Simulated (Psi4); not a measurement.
# SnCl4 (tin tetrachloride): wB97X-V/def2-SVP (core potential)

Aim: the energy change on altering one bond length of SnCl4 (tin tetrachloride) at wB97X-V/def2-SVP (core potential), from 2 runs. 

The results are computed with Psi4 1.11.

**1. The system as given**

SnCl4 has 5 atoms, charge 0, and is taken as a singlet. SMILES: `[Cl][Sn]([Cl])([Cl])[Cl]`. The shape is that of a PBE0-D4/def2-TZVP optimisation.

Bond lengths: Cl1–Sn2 2.287 Å, Sn2–Cl3 2.287 Å, Sn2–Cl4 2.287 Å, Sn2–Cl5 2.287 Å. Angles: Cl1–Sn2–Cl3 109.5°, Cl1–Sn2–Cl4 109.5°, Cl1–Sn2–Cl5 109.5°, Cl3–Sn2–Cl4 109.5°, Cl3–Sn2–Cl5 109.5°, Cl4–Sn2–Cl5 109.5°.

**2. A single-point energy at wB97X-V/def2-SVP (core potential)**

Contents of input.inp:

```
memory 2200 MB

molecule geom {
  Cl    -1.096620    -0.161700     2.000940
  Sn    -0.000010     0.000000    -0.000030
  Cl     1.898840    -1.273760     0.066050
  Cl    -1.361990    -0.748170    -1.678550
  Cl     0.559780     2.183620    -0.388420
  symmetry c1
}

set {
  basis def2-SVP
  reference rks
  puream true
  e_convergence 1e-09
  d_convergence 1e-08
  scf_type pk
  dft_radial_points 99
  dft_spherical_points 590
}

energy("wb97x-v")
```

Command:

```
$ psi4 -n 1 input.inp input.out
```

input.out:

```text
[...]
    !!!  WARNING: ECP capability is in beta. Please check occupations closely.  !!!
[...]
  Running in c1 symmetry.
[...]
  Nuclear repulsion =  591.733398551291884
[...]
  Multiplicity = 1
[...]
  Nalpha       = 45
  Nbeta        = 45
[...]
    Number of basis functions: 98
[...]
   @RKS iter   1: -2054.33607427913375   -1.43676e+00   3.40988e-03 ADIIS/DIIS
[...]
   @RKS iter  10: -2054.39975694580335   -4.00178e-11   8.50129e-09 DIIS
[...]
    Orbital Energies [Eh]
    ---------------------
    Doubly Occupied:
       1A   -101.519196     2A   -101.519126     3A   -101.519120
       4A   -101.519119     5A     -9.583340     6A     -9.583309
       7A     -9.583302     8A     -9.583301     9A     -7.343975
      10A     -7.343962    11A     -7.343957    12A     -7.343955
      13A     -7.335892    14A     -7.335891    15A     -7.335886
      16A     -7.335874    17A     -7.335872    18A     -7.335869
      19A     -7.335866    20A     -7.335865    21A     -5.318376
      22A     -3.666308    23A     -3.666308    24A     -3.666307
      25A     -1.256041    26A     -1.256039    27A     -1.256037
      28A     -1.248422    29A     -1.248421    30A     -0.994876
      31A     -0.956036    32A     -0.956027    33A     -0.956025
      34A     -0.654258    35A     -0.524749    36A     -0.524744
[...]
  @RKS Final Energy: -2054.39975694580335
   => Energetics <=
    Nuclear Repulsion Energy =            591.7333985512918844
    One-Electron Energy =               -4096.5840726350033947
    Two-Electron Energy =                1548.0490208211399477
    DFT Exchange-Correlation Energy =     -97.9588851522761530
    Empirical Dispersion Energy =           0.0000000000000000
    VV10 Nonlocal Energy =                  0.3607814690444751
    Total Energy =                      -2054.3997569458033468
[...]
 Multipole Moments:
 ------------------------------------------------------------------------------------
     Multipole            Electronic (a.u.)      Nuclear  (a.u.)        Total (a.u.)
 ------------------------------------------------------------------------------------
 L = 1.  Multiply by 2.5417464519 to convert [e a0] to [Debye]
 Dipole X            :         -0.0005642            0.0004616           -0.0001027
 Dipole Y            :          0.0000798           -0.0000923           -0.0000125
 Dipole Z            :         -0.0014377            0.0012924           -0.0001453
 Magnitude           :                                                    0.0001783
[...]
```

Run time: 43 s. Hardware: 1 thread of AMD EPYC 7R43 (Zen 3), shared host; peak memory 0.96 GiB.

**3. The distorted shape at the same level**

Contents of input.dat:

```
memory 2200 MB

molecule mol {
  Cl    -0.415626     0.212387     2.840205
  Sn     0.680984     0.374087     0.839235
  Cl     2.579834    -0.899673     0.905315
  Cl    -1.361990    -0.748170    -1.678550
  Cl     1.240774     2.557707     0.450845
  symmetry c1
}

set globals {
  reference rks
  puream true
  e_convergence 1e-09
  d_convergence 1e-08
  scf_type pk
  dft_radial_points 99
  dft_spherical_points 590
}

energy('wb97x-v/def2-SVP')
```

Command:

```
$ psi4 -n 1 input.dat output.dat
```

output.dat:

```text
[...]
    !!!  WARNING: ECP capability is in beta. Please check occupations closely.  !!!
[...]
  Running in c1 symmetry.
[...]
  Nuclear repulsion =  537.359501363534491
[...]
  Multiplicity = 1
[...]
  Nalpha       = 45
  Nbeta        = 45
[...]
    Number of basis functions: 98
[...]
   @RKS iter   1: -2054.12217693805997   -1.59749e+00   4.42605e-03 DIIS/ADIIS
[...]
   @RKS iter  14: -2054.28689508708612   -2.09184e-11   7.65787e-09 DIIS
[...]
    Orbital Energies [Eh]
    ---------------------
    Doubly Occupied:
       1A   -101.546488     2A   -101.546430     3A   -101.546427
       4A   -101.451908     5A     -9.610390     6A     -9.610365
       7A     -9.610362     8A     -9.511197     9A     -7.371365
      10A     -7.371356    11A     -7.371352    12A     -7.362928
      13A     -7.362915    14A     -7.362912    15A     -7.362618
      16A     -7.362615    17A     -7.362609    18A     -7.274284
      19A     -7.263298    20A     -7.263298    21A     -5.346142
      22A     -3.694868    23A     -3.693014    24A     -3.693014
      25A     -1.281978    26A     -1.281977    27A     -1.276762
      28A     -1.274471    29A     -1.274471    30A     -1.009869
      31A     -0.980396    32A     -0.980392    33A     -0.861810
      34A     -0.667552    35A     -0.540541    36A     -0.540538
[...]
  @RKS Final Energy: -2054.28689508708612
   => Energetics <=
    Nuclear Repulsion Energy =            537.3595013635344912
    One-Electron Energy =               -3987.3312353602827898
    Two-Electron Energy =                1493.1863542248599970
    DFT Exchange-Correlation Energy =     -97.8656051306628996
    Empirical Dispersion Energy =           0.0000000000000000
    VV10 Nonlocal Energy =                  0.3640898154648174
    Total Energy =                      -2054.2868950870861227
[...]
 Multipole Moments:
 ------------------------------------------------------------------------------------
     Multipole            Electronic (a.u.)      Nuclear  (a.u.)        Total (a.u.)
 ------------------------------------------------------------------------------------
 L = 1.  Multiply by 2.5417464519 to convert [e a0] to [Debye]
 Dipole X            :          7.2507198           -6.2860513            0.9646685
 Dipole Y            :          3.9833346           -3.4534308            0.5299039
 Dipole Z            :          8.9350596           -7.7462799            1.1887797
 Magnitude           :                                                    1.6200557
[...]
```

Run time: 54 s. Hardware: 1 thread of AMD EPYC 7R43 (Zen 3), shared host; peak memory 0.93 GiB.

**4. What came out**

Level: wB97X-V/def2-SVP (core potential).

| quantity | value |
| --- | --- |
| first shape: total energy | -2054.39976 Eh |
| first shape: dipole moment | 0.00 D |
| first shape: HOMO energy | -12.08 eV |
| first shape: LUMO energy | -0.93 eV |
| first shape: HOMO–LUMO gap | 11.14 eV |
| distorted shape: total energy | -2054.28690 Eh |
| distorted shape: dipole moment | 4.12 D |
| distorted shape: HOMO energy | -10.21 eV |
| distorted shape: LUMO energy | -3.79 eV |
| distorted shape: HOMO–LUMO gap | 6.42 eV |
| energy change with the Sn2–Cl4 bond stretched from 2.287 to 3.431 Å | 3.071 eV |

**Reading.** With the Sn2–Cl4 bond stretched from 2.287 to 3.431 Å the energy rises by 3.07 eV (296 kJ/mol). The first shape isn't relaxed at this level, so the change isn't measured from a minimum.
